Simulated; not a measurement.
# CH3ClZn: molecular dynamics

Aim: follow the molecule's vibrations and see whether its bonds hold. The start is relaxed first. Runs: 150 steps of 0.5 fs under a Langevin thermostat, set from 1000 K to 250 K by a schedule; 150 steps of 0.25 fs under a Langevin thermostat at 1000 K.

All numbers below are computed with an electronic-structure code (RKS PBE0-D4/def2-SVP).

## (1) The structure to begin with

Bond lengths: Zn1–C2 1.980 Å, C2–H3 1.110 Å, C2–H4 1.110 Å, C2–H5 1.110 Å, Zn1–Cl6 2.240 Å. Angles: Zn1–C2–H3 109.5°, Zn1–C2–H4 109.5°, Zn1–C2–H5 109.5°, H3–C2–H4 109.4°, H3–C2–H5 109.4°, H4–C2–H5 109.4°, C2–Zn1–Cl6 180.0°.

As a file:

```xyz
6

Zn    0.0000    0.0000    0.0000
C     0.0000    0.0000    1.9800
H    -0.9996   -0.3092    2.3505
H     0.7676   -0.7111    2.3505
H     0.2320    1.0203    2.3505
Cl    0.0000    0.0000   -2.2400
```

## (2) Preparing the start

File input.yaml:

```yaml
crystal:
  periodic: [false, false, false]
  atoms:
    - { symbol: Zn, position_ang: [0.0, 0.0, 0.0] }
    - { symbol: C, position_ang: [0.0, 0.0, 1.98] }
    - { symbol: H, position_ang: [-0.9996, -0.3092, 2.3505] }
    - { symbol: H, position_ang: [0.7676, -0.7111, 2.3505] }
    - { symbol: H, position_ang: [0.232, 1.0203, 2.3505] }
    - { symbol: Cl, position_ang: [0.0, 0.0, -2.24] }
basis:
  gaussian: { orbitals: def2-SVP }
hamiltonian:
  xc: pbe0
  dispersion: d4
relax:
  f_tol: 0.02
  max_steps: 40
```

Started as:

```
> dft run input.yaml --threads 1 --pin off --max-ram 2048MiB --backend cpu --events-out ev --progress --plain --runs-dir out
```

The log of the run, shortened:

```text
Warning: RAYON_NUM_THREADS=1 ignored (pool sized by the plan → 1); use --threads N
[...]
Functional definition: PBE0
[...]
811 factors; integrals over basis functions are off by at most 3.3e-4 eV
[...]
mean field -62005.92767061 eV, -2278.6758127677 hartree, gradient 2.3e-5 eV, S^2 0.000000; 0 other end points of the search recorded, 0 dependent functions left out
[...]
reference -62005.92770008 eV, -2278.6758138505 hartree; 28, 28 occupied and 50, 50 virtual orbitals, 811 factors
relax step   1: F+E_penalty+E_count = -62005.99902994 eV  Δ(F+E_penalty+E_count) = +0.000e0 eV  max|allowed force component| = 1.429e0 eV/Å  Δτ_max = 0.0000 Å  (26 SCF iters, accepted)
[...]
relax step   3: F+E_penalty+E_count = -62006.11805302 eV  Δ(F+E_penalty+E_count) = -1.194e-2 eV  max|allowed force component| = 1.115e-1 eV/Å  Δτ_max = 0.0451 Å  (29 SCF iters, accepted)
[...]
relax step   4: F+E_penalty+E_count = -62006.11848577 eV  Δ(F+E_penalty+E_count) = -4.328e-4 eV  max|allowed force component| = 1.969e-2 eV/Å  Δτ_max = 0.0066 Å  (23 SCF iters, accepted)
811 factors; integrals over basis functions are off by at most 4.4e-4 eV
mean field -62006.04521973 eV, -2278.6801326181 hartree, gradient 4.1e-6 eV, S^2 0.000000; 1 other end points of the search recorded, 0 dependent functions left out
[...]
reference -62006.04525003 eV, -2278.6801337316 hartree; 28, 28 occupied and 50, 50 virtual orbitals, 811 factors
Total energy: -62006.11851608 eV, -2278.6828262091 hartree
Atom 0 at    -0.000005    -0.000001     0.003574 Å, force    -0.000004    -0.000001    -0.002289 eV/Å
Atom 1 at    -0.000002    -0.000001     1.933310 Å, force    -0.000001    -0.000001    -0.019687 eV/Å
Atom 2 at    -0.983506    -0.304232     2.322738 Å, force    -0.002610    -0.000807     0.006190 eV/Å
Atom 3 at     0.755227    -0.699625     2.322727 Å, force     0.002007    -0.001859     0.006187 eV/Å
Atom 4 at     0.228281     1.003858     2.322727 Å, force     0.000606     0.002667     0.006187 eV/Å
Atom 5 at     0.000005     0.000001    -2.113576 Å, force     0.000003     0.000001     0.003412 eV/Å
Dipole moment:    -0.000003    -0.000001     0.517944 e Å
```

It took 15 s on 1 thread of Arm Neoverse V1, shared host; peak memory 0.15 GiB.

The steps of the relaxation:

| step | energy from step 1 (eV) | largest force component (eV/Å) |
| --- | --- | --- |
| 1 | 0.0000 | 1.4288 |
| 2 | -0.1071 | 0.4710 |
| 3 | -0.1190 | 0.1115 |
| 4 | -0.1195 | 0.0197 |

Step 1 is the start.

After: Bond lengths: Zn1–C2 1.930 Å, C2–H3 1.101 Å, C2–H4 1.101 Å, C2–H5 1.101 Å, Zn1–Cl6 2.117 Å. Angles: Zn1–C2–H3 110.7°, Zn1–C2–H4 110.7°, Zn1–C2–H5 110.7°, H3–C2–H4 108.2°, H3–C2–H5 108.2°, H4–C2–H5 108.2°, C2–Zn1–Cl6 180.0°.

## (3) Run 1

150 steps of 0.5 fs under a Langevin thermostat, set from 1000 K to 250 K by a schedule, from the relaxed start.

File input.yaml:

```yaml
crystal:
  periodic: [false, false, false]
  atoms:
    - { symbol: Zn, position_ang: [-5.0e-06, -1.0e-06, 0.003574] }
    - { symbol: C, position_ang: [-2.0e-06, -1.0e-06, 1.93331] }
    - { symbol: H, position_ang: [-0.983506, -0.304232, 2.322738] }
    - { symbol: H, position_ang: [0.755227, -0.699625, 2.322727] }
    - { symbol: H, position_ang: [0.228281, 1.003858, 2.322727] }
    - { symbol: Cl, position_ang: [5.0e-06, 1.0e-06, -2.113576] }
basis:
  gaussian: { orbitals: def2-SVP }
hamiltonian:
  xc: pbe0
  dispersion: d4
md:
  timestep: 0.5
  n_steps: 150
  ensemble: nvt_langevin
  temperature: 1000.0
  initial_velocities: maxwell_boltzmann
  seed: 24976
  friction: 0.005
  temperature_schedule:
    - { n_steps: 37, end_temperature: 1000.0 }
    - { n_steps: 113, end_temperature: 250.0 }
```

Started as:

```
> dft run input.yaml --threads 1 --pin off --max-ram 2048MiB --backend cpu --events-out ev --progress --plain --runs-dir out
```

The log of the run, shortened:

```text
Warning: RAYON_NUM_THREADS=1 ignored (pool sized by the plan → 1); use --threads N
[...]
[... 1 set-up line as earlier in the session ...]
[...]
810 factors; integrals over basis functions are off by at most 3.4e-4 eV
[...]
mean field -62006.04522234 eV, -2278.6801327140 hartree, gradient 8.3e-5 eV, S^2 0.000000; 0 other end points of the search recorded, 0 dependent functions left out
[...]
reference -62006.04525264 eV, -2278.6801338275 hartree; 28, 28 occupied and 50, 50 virtual orbitals, 810 factors
md step     0: t =     0.00 fs  T =   833.3 K (target 1000.0 K)  F+E_penalty+E_count = -62006.11848838 eV  E_kin = 0.646300 eV  (26 SCF iters)
[...]
md step    19: t =     9.50 fs  T =   575.9 K (target 1000.0 K)  F+E_penalty+E_count = -62005.90046887 eV  E_kin = 0.446653 eV  (30 SCF iters, 3 dispersion substeps)
[...]
md step    38: t =    19.00 fs  T =   426.2 K (target 996.7 K)  F+E_penalty+E_count = -62005.69077824 eV  E_kin = 0.330577 eV  (30 SCF iters, 3 dispersion substeps)
[...]
md step    57: t =    28.50 fs  T =   765.6 K (target 870.6 K)  F+E_penalty+E_count = -62005.92503128 eV  E_kin = 0.593800 eV  (31 SCF iters, 3 dispersion substeps)
[...]
md step    74: t =    37.00 fs  T =   591.3 K (target 757.7 K)  F+E_penalty+E_count = -62005.78935708 eV  E_kin = 0.458574 eV  (26 SCF iters, 3 dispersion substeps)
md step    75: t =    37.50 fs  T =   632.9 K (target 751.1 K)  F+E_penalty+E_count = -62005.84793847 eV  E_kin = 0.490885 eV  (29 SCF iters, 3 dispersion substeps)
```

## (4) More of the same log: dynamics from the start

Output, continued, shortened:

```text
md step    76: t =    38.00 fs  T =   741.8 K (target 744.5 K)  F+E_penalty+E_count = -62005.89022001 eV  E_kin = 0.575308 eV  (29 SCF iters, 3 dispersion substeps)
[...]
md step    94: t =    47.00 fs  T =   382.9 K (target 625.0 K)  F+E_penalty+E_count = -62005.68630148 eV  E_kin = 0.296995 eV  (30 SCF iters, 3 dispersion substeps)
[...]
md step   112: t =    56.00 fs  T =   495.2 K (target 505.5 K)  F+E_penalty+E_count = -62005.77418429 eV  E_kin = 0.384088 eV  (29 SCF iters, 3 dispersion substeps)
[...]
md step   130: t =    65.00 fs  T =   430.4 K (target 386.1 K)  F+E_penalty+E_count = -62005.79599554 eV  E_kin = 0.333811 eV  (29 SCF iters, 3 dispersion substeps)
[...]
md step   148: t =    74.00 fs  T =   324.7 K (target 266.6 K)  F+E_penalty+E_count = -62005.70745803 eV  E_kin = 0.251803 eV  (30 SCF iters, 3 dispersion substeps)
[...]
md step   149: t =    74.50 fs  T =   310.2 K (target 260.0 K)  F+E_penalty+E_count = -62005.68484053 eV  E_kin = 0.240549 eV  (29 SCF iters, 3 dispersion substeps)
[...]
md step   150: t =    75.00 fs  T =   305.5 K (target 253.3 K)  F+E_penalty+E_count = -62005.69010449 eV  E_kin = 0.236909 eV  (26 SCF iters, 3 dispersion substeps)
Total energy: -62005.69013492 eV, -2278.6670834922 hartree
Atom 0 at     0.205633     0.035763     0.076198 Å, force    -0.340907     0.165980     1.198798 eV/Å
Atom 1 at     0.149486     0.243334     2.054920 Å, force    -1.570461    -1.825766    -3.109757 eV/Å
Atom 2 at    -0.511449    -0.533651     2.401707 Å, force    -0.342822    -0.629939     0.409275 eV/Å
Atom 3 at     1.105987     0.120059     2.384663 Å, force     2.958174    -0.009409     1.602589 eV/Å
Atom 4 at    -0.322676     1.158658     2.174063 Å, force    -0.692440     2.361419     0.677835 eV/Å
Atom 5 at    -0.472675     0.087987    -1.889110 Å, force    -0.011543    -0.062286    -0.778740 eV/Å
Dipole moment:     0.266087    -0.054425     0.427328 e Å
```

Wall time 7.6 min (1 thread of Arm Neoverse V1, shared host); peak memory 0.15 GiB.

## (5) Frames and traces

One step in 11; energies are changes from step 0:

| time (fs) | T (K) | potential energy change (meV/atom) |
| --- | --- | --- |
| 0.0 | 833 | 0.0 |
| 5.5 | 682 | 20.7 |
| 11.0 | 798 | 13.4 |
| 16.5 | 675 | 28.1 |
| 22.0 | 846 | 23.3 |
| 27.5 | 794 | 23.0 |
| 33.0 | 741 | 41.5 |
| 38.5 | 756 | 36.9 |
| 44.0 | 621 | 45.5 |
| 49.5 | 632 | 39.7 |
| 55.0 | 590 | 43.2 |
| 60.5 | 475 | 54.3 |
| 66.0 | 467 | 49.6 |
| 71.5 | 517 | 42.0 |
| 75.0 | 305 | 71.4 |

time (fs), T (K) and a bar:
```
      0.0        833 ##############################
      3.5        398 #####
      6.5        660 ####################
     10.0        687 ######################
     13.0        587 ################
     16.5        675 #####################
     19.5        415 ######
     23.0        707 #######################
     26.0        657 ####################
     29.5        583 ################
     32.5        739 #########################
     36.0        451 ########
     39.0        670 #####################
     42.5        646 ###################
     45.5        402 ######
     49.0        658 ####################
     52.0        416 ######
     55.5        541 #############
     58.5        410 ######
     62.0        325 #
     65.0        430 #######
     68.5        338 ##
     71.5        517 ############
     75.0        305
```

[end of part 1 of 2]
